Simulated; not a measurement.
# As: a trial structure relaxed, part 3 of 3

The task: take a trial cell of As to zero force and stress.

DFT PBE, scalar-relativistic, plane waves, PAW. Earlier steps stand in the parts before.

### 5 Variant: mp_grid.shift [0.5, 0.5, 0.5], occupations.method tetrahedron, width left out

The input, input.yaml:

```yaml
crystal:
  lattice:
    - [3.8185037512, 0.0, 0.0]
    - [-1.9092518756, 3.306921253, 0.0]
    - [0.0, 0.0, 5.6913656943]
  atoms:
    - { symbol: As, position: [0.6666666667, 0.3333333333, 0.713289396] }
    - { symbol: As, position: [0.6666666667, 0.3333333333, 0.286710604] }
    - { symbol: As, position: [0.0, 0.0, 0.0] }
basis:
  ecutwfc: 420
kpoints:
  mp_grid: { grid: [12, 12, 8], shift: [0.5, 0.5, 0.5] }
hamiltonian:
  xc: pbe
scf:
  occupations: { method: tetrahedron }
output:
  forces: true
  eigenvalues: true
  stress: true
```

Command:

```
$ dft run input.yaml --threads 1 --pin off --max-ram 2560MiB --backend cpu --events-out ev --progress --plain --runs-dir out
```

Output (excerpt; [...] marks lines left out):

```text
Warning: output.forces, output.stress, relax.cell or npt_langevin: where a Kohn–Sham band that disperses or a degenerate level is filled in part under the method tetrahedron, the forces or the stress that this run publishes need not agree with its energy (scf.occupations.method in the [...]
Warning: crystal.symmetry: narrowed to the stabiliser of the k-point mesh — unitary ops 12 → 4; excluded 8 operations that carry a point of the 12×12×8 mesh (shift [0.5, 0.5, 0.5]) off the mesh (the run samples exactly the mesh kpoints.mp_grid names, as under crystal.symmetry.detect: [...]
Warning: RAYON_NUM_THREADS=1 ignored (pool sized by the plan → 1); use --threads N
[...]
Pseudopotentials: kind: paw
[...]
Stability not checked: this state was not tested for a lower state beside it, because cold or Methfessel-Paxton smearing, or corrected tetrahedra, fill the levels in a way that the test cannot read (fill_not_monotonic; see scf.lower_state_search)
Free energy (F): -14567.313463 eV
[...]
E sigma→0 (E₀):  -14567.313463 eV
Fermi energy:    8.753249 eV
[...]
--- Forces (eV/Å), atoms counted from 1 ---
  atom   1  As    -0.00022910     0.00013227     0.02430974
  atom   2  As    -0.00022910     0.00013227    -0.02430974
  atom   3  As     0.00045820    -0.00026454     0.00000000
[...]
--- Stress (GPa, compression-positive) ---
       -0.039250      -0.014310      -0.000000
       -0.014310      -0.055774      -0.000000
       -0.000000      -0.000000       0.361879
  P = ⅓ Tr σ = 0.0890 GPa (0.890 kbar)
--- Band table (eV; the first three rows and the last of 168) ---
[... band rows left out ...]
[...]
```

Run time: 30 s. Hardware: 1 thread of Arm Neoverse V1, shared host; peak memory 0.47 GiB.

```csv
run,ending,energy change,pressure (GPa),gap (eV),force (eV/Å),cycles,time
step 4,converged,0,0.0,0.00,0.00,-,2.2 min
variant,converged,-2.7 meV/atom (σ→0),0.1,0.00,0.02,8,30 s
```

Changing the k-point mesh and smearing moves the energy by -2.7 meV/atom (σ→0 values), and the largest force goes from 0.00 to 0.02 eV/Å. More than one kind of setting changed, and this run alone doesn't tell their shares apart.

### 6 What came out

The summary covers parts 1 to 3. Changes of volume or cell count from the first structure of part 1.

| quantity | value |
| --- | --- |
| symmetry at the end (tolerance 0.05 Å) | space group P-6m2 (No. 187) |
| conventional cell | a = 3.819 Å, b = 3.819 Å, c = 5.691 Å, α = 90.00°, β = 90.00°, γ = 120.00° |
| volume | 23.96 Å³/atom |
| energy over the standard state | +0.37 eV/atom |
| gap on the mesh | none (metal) |

The space group P-6m2 (No. 187) is kept, and the volume per atom grows by 45.9 % from the first guess. It lies above the element's standard state, so it is metastable at best. No finished test with a distortion of lower symmetry is shown, so the end may be a saddle point.
